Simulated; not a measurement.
# C61N2 defect cell: relaxing the atoms and single point

Aim: for C61N2 defect cell, 4 runs in a chain (relaxing the atoms and single point).

Method: DFT LDA, scalar-relativistic, plane waves, PAW.

**1. The system as given**

Symmetry: Cmm2, No. 35, orthorhombic system. The conventional cell has a = 10.097 Å, b = 10.097 Å, c = 7.140 Å, α = 90.00°, β = 90.00°, γ = 90.00°. N (site symmetry m) is surrounded by 3 C at 1.55 Å. C (site symmetry m) has 3 C at 1.55 Å as nearest neighbours. Around C (site symmetry m) lie 1 N at 1.55 Å and 3 C at 1.55 Å. Around C (site symmetry m) lie 4 C at 1.55 Å. Around C (site symmetry 1) lie 4 C at 1.55 Å. Around C (site symmetry 1) lie 3 C at 1.55 Å and 1 N at 1.55 Å. Only part of the 25 independent sites is listed.

The input asks for a charge of -1 e on the cell.

Coordinates:

```xyz
63
Lattice="7.1400 0.0000 0.0000 0.0000 7.1400 0.0000 0.0000 0.0000 7.1400" Properties=species:S:1:pos:R:3 pbc="T T T"
N     4.4625    4.4625    4.4625
N     4.4625    2.6775    2.6775
C     2.6775    4.4625    2.6775
C     2.6775    2.6775    4.4625
C     3.5700    1.7850    1.7850
C     3.5700    1.7850    5.3550
C     3.5700    5.3550    1.7850
C     3.5700    5.3550    5.3550
C     1.7850    3.5700    1.7850
C     1.7850    3.5700    5.3550
C     5.3550    3.5700    1.7850
C     5.3550    3.5700    5.3550
C     1.7850    1.7850    3.5700
C     1.7850    5.3550    3.5700
C     5.3550    1.7850    3.5700
C     5.3550    5.3550    3.5700
C     0.8925    4.4625    4.4625
C     4.4625    0.8925    4.4625
C     4.4625    4.4625    0.8925
C     0.8925    2.6775    2.6775
C     4.4625    2.6775    6.2475
C     4.4625    6.2475    2.6775
C     2.6775    0.8925    2.6775
C     2.6775    4.4625    6.2475
C     6.2475    4.4625    2.6775
C     2.6775    2.6775    0.8925
C     2.6775    6.2475    4.4625
C     6.2475    2.6775    4.4625
C     0.0000    3.5700    3.5700
C     3.5700    0.0000    3.5700
C     3.5700    3.5700    0.0000
C     0.8925    0.8925    4.4625
C     0.8925    4.4625    0.8925
C     4.4625    0.8925    0.8925
C     0.8925    2.6775    6.2475
C     0.8925    6.2475    2.6775
C     4.4625    6.2475    6.2475
C     2.6775    0.8925    6.2475
C     6.2475    0.8925    2.6775
C     6.2475    4.4625    6.2475
C     2.6775    6.2475    0.8925
C     6.2475    2.6775    0.8925
C     6.2475    6.2475    4.4625
C     0.0000    1.7850    1.7850
C     0.0000    1.7850    5.3550
C     0.0000    5.3550    1.7850
C     0.0000    5.3550    5.3550
C     1.7850    0.0000    1.7850
C     1.7850    0.0000    5.3550
C     5.3550    0.0000    1.7850
C     5.3550    0.0000    5.3550
C     1.7850    1.7850    0.0000
C     1.7850    5.3550    0.0000
C     5.3550    1.7850    0.0000
C     5.3550    5.3550    0.0000
C     0.8925    0.8925    0.8925
C     0.8925    6.2475    6.2475
C     6.2475    0.8925    6.2475
C     6.2475    6.2475    0.8925
C     0.0000    0.0000    3.5700
C     0.0000    3.5700    0.0000
C     3.5700    0.0000    0.0000
C     0.0000    0.0000    0.0000
```

**2. Ground state, relaxed**

Contents of input.yaml:

```yaml
crystal:
  lattice:
    - [7.14, 0.0, 0.0]
    - [0.0, 7.14, 0.0]
    - [0.0, 0.0, 7.14]
  atoms:
    - { symbol: "N", position: [0.625, 0.625, 0.625] }
    - { symbol: "N", position: [0.625, 0.375, 0.375] }
    - { symbol: C, position: [0.375, 0.625, 0.375], spin: 0.5 }
    - { symbol: C, position: [0.375, 0.375, 0.625], spin: 0.5 }
    - { symbol: C, position: [0.5, 0.25, 0.25] }
    - { symbol: C, position: [0.5, 0.25, 0.75] }
    - { symbol: C, position: [0.5, 0.75, 0.25] }
    - { symbol: C, position: [0.5, 0.75, 0.75] }
    - { symbol: C, position: [0.25, 0.5, 0.25] }
    - { symbol: C, position: [0.25, 0.5, 0.75] }
    - { symbol: C, position: [0.75, 0.5, 0.25] }
    - { symbol: C, position: [0.75, 0.5, 0.75] }
    - { symbol: C, position: [0.25, 0.25, 0.5] }
    - { symbol: C, position: [0.25, 0.75, 0.5] }
    - { symbol: C, position: [0.75, 0.25, 0.5] }
    - { symbol: C, position: [0.75, 0.75, 0.5] }
    - { symbol: C, position: [0.125, 0.625, 0.625] }
    - { symbol: C, position: [0.625, 0.125, 0.625] }
    - { symbol: C, position: [0.625, 0.625, 0.125] }
    - { symbol: C, position: [0.125, 0.375, 0.375] }
    - { symbol: C, position: [0.625, 0.375, 0.875] }
    - { symbol: C, position: [0.625, 0.875, 0.375] }
    - { symbol: C, position: [0.375, 0.125, 0.375] }
    - { symbol: C, position: [0.375, 0.625, 0.875] }
    - { symbol: C, position: [0.875, 0.625, 0.375] }
    - { symbol: C, position: [0.375, 0.375, 0.125] }
    - { symbol: C, position: [0.375, 0.875, 0.625] }
    - { symbol: C, position: [0.875, 0.375, 0.625] }
    - { symbol: C, position: [0.0, 0.5, 0.5] }
    - { symbol: C, position: [0.5, 0.0, 0.5] }
    - { symbol: C, position: [0.5, 0.5, 0.0] }
    - { symbol: C, position: [0.125, 0.125, 0.625] }
    - { symbol: C, position: [0.125, 0.625, 0.125] }
    - { symbol: C, position: [0.625, 0.125, 0.125] }
    - { symbol: C, position: [0.125, 0.375, 0.875] }
    - { symbol: C, position: [0.125, 0.875, 0.375] }
    - { symbol: C, position: [0.625, 0.875, 0.875] }
    - { symbol: C, position: [0.375, 0.125, 0.875] }
    - { symbol: C, position: [0.875, 0.125, 0.375] }
    - { symbol: C, position: [0.875, 0.625, 0.875] }
    - { symbol: C, position: [0.375, 0.875, 0.125] }
    - { symbol: C, position: [0.875, 0.375, 0.125] }
    - { symbol: C, position: [0.875, 0.875, 0.625] }
    - { symbol: C, position: [0.0, 0.25, 0.25] }
    - { symbol: C, position: [0.0, 0.25, 0.75] }
    - { symbol: C, position: [0.0, 0.75, 0.25] }
    - { symbol: C, position: [0.0, 0.75, 0.75] }
    - { symbol: C, position: [0.25, 0.0, 0.25] }
    - { symbol: C, position: [0.25, 0.0, 0.75] }
    - { symbol: C, position: [0.75, 0.0, 0.25] }
    - { symbol: C, position: [0.75, 0.0, 0.75] }
    - { symbol: C, position: [0.25, 0.25, 0.0] }
    - { symbol: C, position: [0.25, 0.75, 0.0] }
    - { symbol: C, position: [0.75, 0.25, 0.0] }
    - { symbol: C, position: [0.75, 0.75, 0.0] }
    - { symbol: C, position: [0.125, 0.125, 0.125] }
    - { symbol: C, position: [0.125, 0.875, 0.875] }
    - { symbol: C, position: [0.875, 0.125, 0.875] }
    - { symbol: C, position: [0.875, 0.875, 0.125] }
    - { symbol: C, position: [0.0, 0.0, 0.5] }
    - { symbol: C, position: [0.0, 0.5, 0.0] }
    - { symbol: C, position: [0.5, 0.0, 0.0] }
    - { symbol: C, position: [0.0, 0.0, 0.0] }
magnetization:
  spin_polarized: true
total_charge: -1
scf:
  occupations: { method: explicit, values: { up: [[1, 1]], down: [[1, 0]] } }
  n_extra_bands: 6
output:
  forces: true
  stress: false
  eigenvalues: true
kpoints:
  mp_grid: { grid: [1, 1, 1] }
hamiltonian:
  xc: lda
relax:
  f_tol: 0.02
  max_steps: 60
```

Command:

```sh
> dft run input.yaml --threads 4 --pin off --max-ram 8192MiB --backend cpu --events-out ev --progress --plain --runs-dir out
```

Log, shortened:

```text
Warning: RAYON_NUM_THREADS=4 ignored (pool sized by the plan → 4); use --threads N
scf.n_extra_bands = 6 over 128 filled bands (N_el = 255.0): the run solves 134 bands
[...]
Pseudopotentials: kind: paw
Pseudopotential: N, paw, valence charge 5, recommended cutoff 420 eV (normal), N.paw
Pseudopotential: C, paw, valence charge 4, recommended cutoff 420 eV (normal), C.paw
Functional definition: SPW92
[...]
Crystal: 63 atoms, lattice volume = 363.994 Å³
Basis set: ecut = 420 eV, 7123 PW (Γ)
Bands: 134, of which v1, the nominal top of the filled ones, is band 128 counted from 1 (127 counted from 0)
Symmetry: 4 space group operations
Space group: Cmm2 (ITA 35), of the structure as read, at distance tolerance 7.1e-5 Å
[...]
    - { symbol: C, position: [0.749761979269319, 0.7492191506913236, 0.0020039406723251444] }
    - { symbol: C, position: [0.12572310153658312, 0.12518148988339245, 0.12518148988339245] }
    - { symbol: C, position: [0.12572310153658312, 0.8748185101166076, 0.8748185101166076] }
    - { symbol: C, position: [0.87449254986526, 0.1258347427590101, 0.8741652572409899] }
    - { symbol: C, position: [0.87449254986526, 0.8741652572409899, 0.1258347427590101] }
    - { symbol: C, position: [-0.0004885589557143421, -5.950433758666734e-21, 0.5] }
    - { symbol: C, position: [-0.0004885589557143421, 0.5, 1.5184904376548018e-20] }
    - { symbol: C, position: [0.49974891934135973, -5.950433758666999e-21, 1.5184904376547687e-20] }
    - { symbol: C, position: [0.00017495109399518318, -5.950433758667128e-21, 1.5184904376547642e-20] }
```

Run time: 16 s. Hardware: 4 threads of Arm Neoverse V1, shared host; peak memory 0.58 GiB.

Relaxation path:

| step | E - E(step 1) (eV/cell) | largest force component (eV/Å) |
| --- | --- | --- |
| 1 | 0.0000 | 2.4985 |
| 2 | -1.0618 | 0.9846 |
| 3 | -1.3945 | 0.2367 |
| 4 | -1.4097 | 0.0583 |
| 5 | -1.4100 | 0.0404 |
| 6 | -1.4102 | 0.0025 |

Step 1 is the start.

**3. Excited occupation at ground geometry**

It takes the final geometry of step 2.

Contents of input.yaml:

```yaml
crystal:
  lattice:
    - [7.14, 0.0, 0.0]
    - [0.0, 7.14, 0.0]
    - [0.0, 0.0, 7.14]
  atoms:
    - { symbol: "N", position: [0.6385980333, 0.6388610803, 0.6388610803] }
    - { symbol: "N", position: [0.6385980333, 0.3611389197, 0.3611389197] }
    - { symbol: C, position: [0.361849478, 0.6339366714, 0.3660633286], spin: 0.5 }
    - { symbol: C, position: [0.361849478, 0.3660633286, 0.6339366714], spin: 0.5 }
    - { symbol: C, position: [0.5058996644, 0.2506501235, 0.2506501235] }
    - { symbol: C, position: [0.4974974617, 0.2539219821, 0.7460780179] }
    - { symbol: C, position: [0.4974974617, 0.7460780179, 0.2539219821] }
    - { symbol: C, position: [0.5058996644, 0.7493498765, 0.7493498765] }
    - { symbol: C, position: [0.250440449, 0.5021060419, 0.2515171084] }
    - { symbol: C, position: [0.250440449, 0.4978939581, 0.7484828916] }
    - { symbol: C, position: [0.7490985579, 0.493517199, 0.2509247344] }
    - { symbol: C, position: [0.7490985579, 0.506482801, 0.7490752656] }
    - { symbol: C, position: [0.250440449, 0.2515171084, 0.5021060419] }
    - { symbol: C, position: [0.250440449, 0.7484828916, 0.4978939581] }
    - { symbol: C, position: [0.7490985579, 0.2509247344, 0.493517199] }
    - { symbol: C, position: [0.7490985579, 0.7490752656, 0.506482801] }
    - { symbol: C, position: [0.1253650457, 0.6248329375, 0.6248329375] }
    - { symbol: C, position: [0.6232902916, 0.1276715606, 0.6224204452] }
    - { symbol: C, position: [0.6232902916, 0.6224204452, 0.1276715606] }
    - { symbol: C, position: [0.1253650457, 0.3751670625, 0.3751670625] }
    - { symbol: C, position: [0.6232902916, 0.3775795548, 0.8723284394] }
    - { symbol: C, position: [0.6232902916, 0.8723284394, 0.3775795548] }
    - { symbol: C, position: [0.3769181588, 0.1270755455, 0.3763973515] }
    - { symbol: C, position: [0.3769181588, 0.6236026485, 0.8729244545] }
    - { symbol: C, position: [0.8719465482, 0.6220496616, 0.3779503384] }
    - { symbol: C, position: [0.3769181588, 0.3763973515, 0.1270755455] }
    - { symbol: C, position: [0.3769181588, 0.8729244545, 0.6236026485] }
    - { symbol: C, position: [0.8719465482, 0.3779503384, 0.6220496616] }
    - { symbol: C, position: [0.0001274665, 0.5, 0.5] }
    - { symbol: C, position: [0.4997277116, 0.0, 0.5] }
    - { symbol: C, position: [0.4997277116, 0.5, 0.0] }
    - { symbol: C, position: [0.1233882884, 0.1236491222, 0.6238414268] }
    - { symbol: C, position: [0.1233882884, 0.6238414268, 0.1236491222] }
    - { symbol: C, position: [0.6245474739, 0.1233668848, 0.1233668848] }
    - { symbol: C, position: [0.1233882884, 0.3761585732, 0.8763508778] }
    - { symbol: C, position: [0.1233882884, 0.8763508778, 0.3761585732] }
    - { symbol: C, position: [0.6245474739, 0.8766331152, 0.8766331152] }
    - { symbol: C, position: [0.3755432213, 0.1244848392, 0.8755151608] }
    - { symbol: C, position: [0.8761956339, 0.1233175241, 0.3749704871] }
    - { symbol: C, position: [0.8761956339, 0.6250295129, 0.8766824759] }
    - { symbol: C, position: [0.3755432213, 0.8755151608, 0.1244848392] }
    - { symbol: C, position: [0.8761956339, 0.3749704871, 0.1233175241] }
    - { symbol: C, position: [0.8761956339, 0.8766824759, 0.6250295129] }
    - { symbol: C, position: [0.0009133949, 0.2497861745, 0.2497861745] }
    - { symbol: C, position: [-0.001573029, 0.2508134925, 0.7491865075] }
    - { symbol: C, position: [-0.001573029, 0.7491865075, 0.2508134925] }
    - { symbol: C, position: [0.0009133949, 0.7502138255, 0.7502138255] }
    - { symbol: C, position: [0.2508727586, 0.0008629841, 0.250250806] }
    - { symbol: C, position: [0.2508727586, -0.0008629841, 0.749749194] }
    - { symbol: C, position: [0.7497619793, -0.0020039407, 0.2507808493] }
    - { symbol: C, position: [0.7497619793, 0.0020039407, 0.7492191507] }
    - { symbol: C, position: [0.2508727586, 0.250250806, 0.0008629841] }
    - { symbol: C, position: [0.2508727586, 0.749749194, -0.0008629841] }
    - { symbol: C, position: [0.7497619793, 0.2507808493, -0.0020039407] }
    - { symbol: C, position: [0.7497619793, 0.7492191507, 0.0020039407] }
    - { symbol: C, position: [0.1257231015, 0.1251814899, 0.1251814899] }
    - { symbol: C, position: [0.1257231015, 0.8748185101, 0.8748185101] }
    - { symbol: C, position: [0.8744925499, 0.1258347428, 0.8741652572] }
    - { symbol: C, position: [0.8744925499, 0.8741652572, 0.1258347428] }
    - { symbol: C, position: [-0.000488559, 0.0, 0.5] }
    - { symbol: C, position: [-0.000488559, 0.5, 0.0] }
    - { symbol: C, position: [0.4997489193, 0.0, 0.0] }
    - { symbol: C, position: [0.0001749511, 0.0, 0.0] }
magnetization:
  spin_polarized: true
total_charge: -1
scf:
  occupations: { method: explicit, values: { up: [[1, 1]], down: [[0, 1]] } }
  n_extra_bands: 6
output:
  forces: true
  stress: false
  eigenvalues: true
kpoints:
  mp_grid: { grid: [1, 1, 1] }
hamiltonian:
  xc: lda
```

Command:

```sh
> dft run input.yaml --threads 4 --pin off --max-ram 8192MiB --backend cpu --events-out ev --progress --plain --runs-dir out
```

Log, shortened:

```text
Warning: RAYON_NUM_THREADS=4 ignored (pool sized by the plan → 4); use --threads N
scf.n_extra_bands = 6 over 128 filled bands (N_el = 255.0): the run solves 134 bands
[...]
[... 4 set-up lines as earlier in the session ...]
[...]
Crystal: 63 atoms, lattice volume = 363.994 Å³
[...]
--- Forces (eV/Å), atoms counted from 1 ---
  atom   1  N     -0.39372142    -0.08633578    -0.08633578
  atom   2  N     -0.39372142     0.08633578     0.08633578
  atom   3  C      0.32566765     1.16110965    -1.16110965
  atom   4  C      0.32566765    -1.16110965     1.16110965
  atom   5  C     -0.11329829    -0.07613943    -0.07613943
  atom   6  C     -0.78488956    -0.26327599     0.26327599
  atom   7  C     -0.78488956     0.26327599    -0.26327599
  atom   8  C     -0.11329829     0.07613943     0.07613943
[...]
--- Band table (eV) ---
[...]
```

Run time: 4.5 s. Hardware: 4 threads of Arm Neoverse V1, shared host; peak memory 0.57 GiB.

(Continued in part 2 of 3.)
